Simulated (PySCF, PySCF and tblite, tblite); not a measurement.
# C3HF2NS: telling isomers apart by computed NMR, part 4 of 4

PySCF and tblite. Atoms count from 0. Earlier steps stand in the parts before.

## (29) Single-point energy, isomer C, conformer 2: BHandHLYP/cc-pVDZ

The job: settings as JSON, then the geometry in Å.

```
{"job": {"xc": "BHandHLYP", "basis": "cc-pVDZ", "kind": "sp"}, "charge": 0, "multiplicity": 1}
N      2.645660     0.001997    -0.383979
C      1.534722     0.267998    -0.232520
C      0.175006     0.637895    -0.067166
S     -0.302883     2.189843    -0.077735
C     -0.794989    -0.523789     0.085854
F     -0.283994    -1.438889     0.932494
F     -1.961739    -0.094865     0.589435
H     -1.002726    -1.030777    -0.870948
```

The program printed:

```text
coarse grid: 8736 points
cycle   1  E = -767.1276729675  dE =  1.341e+00  |g| = 9.410e-01  |ddm| = 5.347e+00
cycle   2  E = -766.8466704065  dE =  2.810e-01  |g| = 1.508e+00  |ddm| = 2.993e+00
cycle   3  E = -767.3185213341  dE = -4.719e-01  |g| = 1.669e-01  |ddm| = 1.964e+00
cycle   4  E = -767.3231341905  dE = -4.613e-03  |g| = 8.691e-02  |ddm| = 3.015e-01
cycle   5  E = -767.3246651283  dE = -1.531e-03  |g| = 1.842e-02  |ddm| = 1.262e-01
cycle   6  E = -767.3247462530  dE = -8.112e-05  |g| = 5.625e-03  |ddm| = 3.893e-02
cycle   7  E = -767.3247560306  dE = -9.778e-06  |g| = 1.782e-03  |ddm| = 1.186e-02
final grid: 84944 points
cycle   8  E = -767.3328443431  dE = -6.988e-06  |g| = 3.012e-03  |ddm| = 1.729e-02
cycle   9  E = -767.3328420035  dE =  2.340e-06  |g| = 4.458e-03  |ddm| = 1.089e-02
cycle  10  E = -767.3328468277  dE = -4.824e-06  |g| = 4.537e-04  |ddm| = 6.600e-03
cycle  11  E = -767.3328468692  dE = -4.155e-08  |g| = 3.236e-04  |ddm| = 9.591e-04
cycle  12  E = -767.3328468994  dE = -3.021e-08  |g| = 1.012e-04  |ddm| = 5.793e-04
cycle  13  E = -767.3328469054  dE = -5.938e-09  |g| = 3.673e-05  |ddm| = 2.835e-04
cycle  14  E = -767.3328469077  dE = -2.340e-09  |g| = 1.833e-05  |ddm| = 2.075e-04
cycle  15  E = -767.3328469085  dE = -7.915e-10  |g| = 7.079e-06  |ddm| = 1.567e-04
converged SCF energy = -767.3328469085
```

Wall time 3.7 s (1 thread of Arm Neoverse V1, shared host).

In short: HOMO -9.00 eV, LUMO -3.10 eV; dipole 2.18 D.

## (30) Boltzmann average, isomer C: properties at B97-2/cc-pVDZ

The job: settings as JSON, then the geometry in Å.

```
{"job": {"study": "conf", "smiles": "N#CC(=S)C(F)F", "search": {"seed": 2680, "n_embed": 60, "ff_keep": 14, "window": 2.5, "nmax": 6, "temps": [250, 298.15, 350], "t_ref": 298.15, "order": 0.002}, "level": {"nmr": {"xc": "B97-2", "basis": "cc-pVDZ"}, "sp": {"xc": "BHandHLYP", "basis": "cc-pVDZ"}, "alter": {"geometry": "GFN1-xTB"}, "change": "B97-2/cc-pVDZ; energies BHandHLYP/cc-pVDZ; GFN1-xTB geometries"}, "kind": "conf"}, "charge": 0, "multiplicity": 1}
N      2.291072    -1.277442     0.354610
C      1.459645    -0.500141     0.174061
C      0.467028     0.486529    -0.051028
S      0.826056     2.054460    -0.281759
C     -0.970563    -0.009982    -0.064936
F     -1.111956    -0.939731    -1.029514
F     -1.251331    -0.596576     1.114827
H     -1.700893     0.792296    -0.240825
```

The program printed:

```text
conformer  sym    E(xTB)   E(DFT)   G(298.15 K)  weight  dipole/D
    1     Cs      0.000    0.000    0.000   0.6323    3.171
    2     C1      0.623    0.857    0.321   0.3676    2.178

mean shielding (ppm) by class
class atoms           250 K   298.15 K      350 K
  0 N  0            -32.522    -32.181    -31.901
  1 C  1             87.813     87.827     87.838
  2 C  2            -22.894     -22.79    -22.705
  3 S  3           -779.484   -782.905   -785.714
  4 C  4             84.398     84.511     84.604
  5 F  5,6          315.466    315.579    315.672
  6 H  7             25.797     25.784     25.773
```

Against the first level, at 298 K (shieldings, ppm; largest changes first):

```
 atoms  WP04/pcSseg-1 in acetonitrile  B97-2/cc-pVDZ  change
    S3                          -1107           -783    +324
    C4                           52.2           84.5   +32.3
    C1                           58.7           87.8   +29.2
    C2                          -47.2          -22.8   +24.4
    N0                          -52.7          -32.2   +20.5
F5, F6                          303.4          315.6   +12.2
    H7                          25.05          25.78   +0.73
```

Weights: from PBE0/def2-SVP in acetonitrile energies 1: 35 %, 2: 65 %; from BHandHLYP/cc-pVDZ energies 1: 63 %, 2: 37 % (with a dispersion term where the level has one and the same thermal terms, so they don't follow from the SCF energies alone).

## (31) Which isomer fits the signals?

The job: settings as JSON, then the geometry in Å.

```
{"job": {"study": "set", "relation": "constitutional isomers", "members": [{"smiles": "[F:1][c:2]1[cH:3][n:4][c:5]([F:6])[s:7]1"}, {"smiles": "[F:1][c:2]1[cH:3][c:4]([F:5])[s:6][n:7]1"}, {"smiles": "[N:1]#[C:2][C:3](=[S:4])[CH:5]([F:6])[F:7]"}, {"smiles": "[F:1][c:2]1[cH:3][n:4][s:5][c:6]1[F:7]"}, {"smiles": "[N:1]#[C:2][C@@:3]1([F:4])[S:5][C@@H:6]1[F:7]"}], "charge": 0, "search": {"seed": 2680, "n_embed": 60, "ff_keep": 14, "window": 2.5, "nmax": 6, "temps": [250, 298.15, 350], "t_ref": 298.15, "order": 0.002}, "level": {"nmr": {"xc": "WP04", "basis": "pcSseg-1", "solvent": "acetonitrile"}, "sp": {"xc": "PBE0", "basis": "def2-SVP", "solvent": "acetonitrile"}}, "dp4": {"C": [1.5, 10], "H": [0.2, 10]}, "second_levels": [{"nmr": {"xc": "PBE", "basis": "cc-pVDZ"}, "wide": true, "alter": {"geometry": "GFN1-xTB"}, "change": "PBE/cc-pVDZ; GFN1-xTB geometries"}, {"nmr": {"xc": "B97-2", "basis": "cc-pVDZ"}, "wide": true, "sp": {"xc": "BHandHLYP", "basis": "cc-pVDZ"}, "alter": {"geometry": "GFN1-xTB"}, "change": "B97-2/cc-pVDZ; energies BHandHLYP/cc-pVDZ; GFN1-xTB geometries"}], "kind": "set"}, "charge": 0, "multiplicity": 1}
F     -2.235209     0.849143     0.061516
C     -0.995468     0.445400    -0.171806
C     -0.601734    -0.780596    -0.598175
N      0.739546    -0.907560    -0.750972
C      1.345467     0.173100    -0.455100
F      2.647602     0.323247    -0.515086
S      0.350661     1.521469     0.060488
H     -1.241808    -1.614791    -0.811981
```

The program printed:

```text
isomer  G rel   conformers  SMILES
A     0.000      1   Fc1cnc(F)s1
B     0.058      1   Fc1cc(F)sn1
C    14.348      2   N#CC(=S)C(F)F
D    11.375      1   Fc1cnsc1F
E    22.537      1   N#C[C@@]1(F)S[C@@H]1F

signals of isomer B at the second level: probabilities [0.0, 1.0, 0.0, 0.0, 0.0]

signals of isomer C at the second level: probabilities [0.0, 0.0, 1.0, 0.0, 0.0]
```

The 5 candidates (constitutional isomers), with energies and dipoles from their ensembles above, at 298 K; shieldings at WP04/pcSseg-1 in acetonitrile:

```
isomer                 SMILES  conformers     ΔE     ΔG  μ rms (D)
     A            Fc1cnc(F)s1           1   0.00   0.00       1.63
     B            Fc1cc(F)sn1           1   0.04   0.06       2.59
     C          N#CC(=S)C(F)F           2  17.58  14.35       3.26
     D              Fc1cnsc1F           1  11.50  11.38       0.30
     E  N#C[C@@]1(F)S[C@@H]1F           1  24.63  22.54       2.57
```

Energies in kcal/mol.

The signals of isomer B, computed at a second level (PBE/cc-pVDZ on GFN1-xTB geometries), stand in for a spectrum. The test takes 3 C values. Each candidate's shieldings are matched to them as sorted lists by a straight-line fit, or by a shift alone where signals are few or close (slope 1; a small slope inflates the errors), and the errors are weighed by Student-t tails (C: width 1.5 ppm).

```
candidate  C slope  C mean error  C largest   P(C)  P(all)
        A     1.00          14.3       21.5    0.0     0.0
        B     1.00           3.1        4.7  100.0   100.0
        C     1.00          29.6       44.4    0.0     0.0
        D     1.00          27.2       40.8    0.0     0.0
        E     1.00          25.9       38.8    0.0     0.0
```

Errors in ppm, probabilities in per cent.

The signals of isomer C, computed at a second level (B97-2/cc-pVDZ on GFN1-xTB geometries), stand in for a spectrum. The test takes 3 C values. Each candidate's shieldings are matched to them as sorted lists by a straight-line fit, or by a shift alone where signals are few or close (slope 1; a small slope inflates the errors), and the errors are weighed by Student-t tails (C: width 1.5 ppm).

```
candidate  C slope  C mean error  C largest   P(C)  P(all)
        A     1.00          36.2       54.3    0.0     0.0
        B     1.00          31.7       47.5    0.0     0.0
        C     1.00           2.8        4.2  100.0   100.0
        D     1.00          33.1       49.7    0.0     0.0
        E     1.00          37.1       55.6    0.0     0.0
```

Errors in ppm, probabilities in per cent.

## (32) What came out

This closing draws on all 4 parts.

| quantity | value |
| --- | --- |
| conformers, isomer A | 1; the first in weight is no. 1 (Cs), 100 % at 298 K |
| root-mean-square dipole, isomer A | 1.63 D |
| averaged ¹³C shifts, isomer A (WP04/pcSseg-1 in acetonitrile) | 176.3, 174.3, 123.5 ppm |
| averaged ¹H shifts, isomer A (WP04/pcSseg-1 in acetonitrile) | 7.04 ppm |
| conformers, isomer B | 1; the first in weight is no. 1 (Cs), 100 % at 298 K |
| root-mean-square dipole, isomer B | 2.59 D |
| averaged ¹³C shifts, isomer B (WP04/pcSseg-1 in acetonitrile) | 205.3, 173.7, 103.6 ppm |
| averaged ¹H shifts, isomer B (WP04/pcSseg-1 in acetonitrile) | 6.72 ppm |
| conformers, isomer C | 2; the first in weight is no. 2 (C1), 65 % at 298 K |
| root-mean-square dipole, isomer C | 3.26 D |
| averaged ¹³C shifts, isomer C (WP04/pcSseg-1 in acetonitrile) | 223.1, 123.7, 117.3 ppm |
| averaged ¹H shifts, isomer C (WP04/pcSseg-1 in acetonitrile) | 6.92 ppm |
| conformers, isomer D | 1; the first in weight is no. 1 (Cs), 100 % at 298 K |
| root-mean-square dipole, isomer D | 0.30 D |
| averaged ¹³C shifts, isomer D (WP04/pcSseg-1 in acetonitrile) | 188.4, 154.9, 153.1 ppm |
| averaged ¹H shifts, isomer D (WP04/pcSseg-1 in acetonitrile) | 8.33 ppm |
| conformers, isomer E | 1; the first in weight is no. 1 (C1), 100 % at 298 K |
| root-mean-square dipole, isomer E | 2.57 D |
| averaged ¹³C shifts, isomer E (WP04/pcSseg-1 in acetonitrile) | 116.4, 96.6, 85.0 ppm |
| averaged ¹H shifts, isomer E (WP04/pcSseg-1 in acetonitrile) | 6.51 ppm |
| lowest in free energy | A, B, within 0.5 kcal/mol of one another |
| signals of B (PBE/cc-pVDZ on GFN1-xTB geometries) | best fit B, 100 % |
| signals of C (B97-2/cc-pVDZ on GFN1-xTB geometries) | best fit C, 100 % |

The search found one conformer for isomer A in the window, so the averages are its own values. The search found one conformer for isomer B in the window, so the averages are its own values. At 298 K conformer 2 holds 65 % of the ensemble for isomer C (65 % at 250 K, 65 % at 350 K). It is not the lowest in DFT energy (no. 1 is): its mirror image counts too, which doubles its weight. Among conformers of isomer C over 5 %, H7 differs by 0.22 ppm, while the average moves by 0.00 ppm from 250 to 350 K. The search found one conformer for isomer D in the window, so the averages are its own values. The search found one conformer for isomer E in the window, so the averages are its own values. Going from WP04/pcSseg-1 in acetonitrile to PBE/cc-pVDZ moves S5 of isomer B most, by 124 ppm of raw shielding (the geometries differ too). The test names the right isomer, B, with 100 %. The test names the right isomer, C, with 100 %. The stand-in spectrum is computed, so it shares conformers and some errors with the candidates; a measured one would test harder.
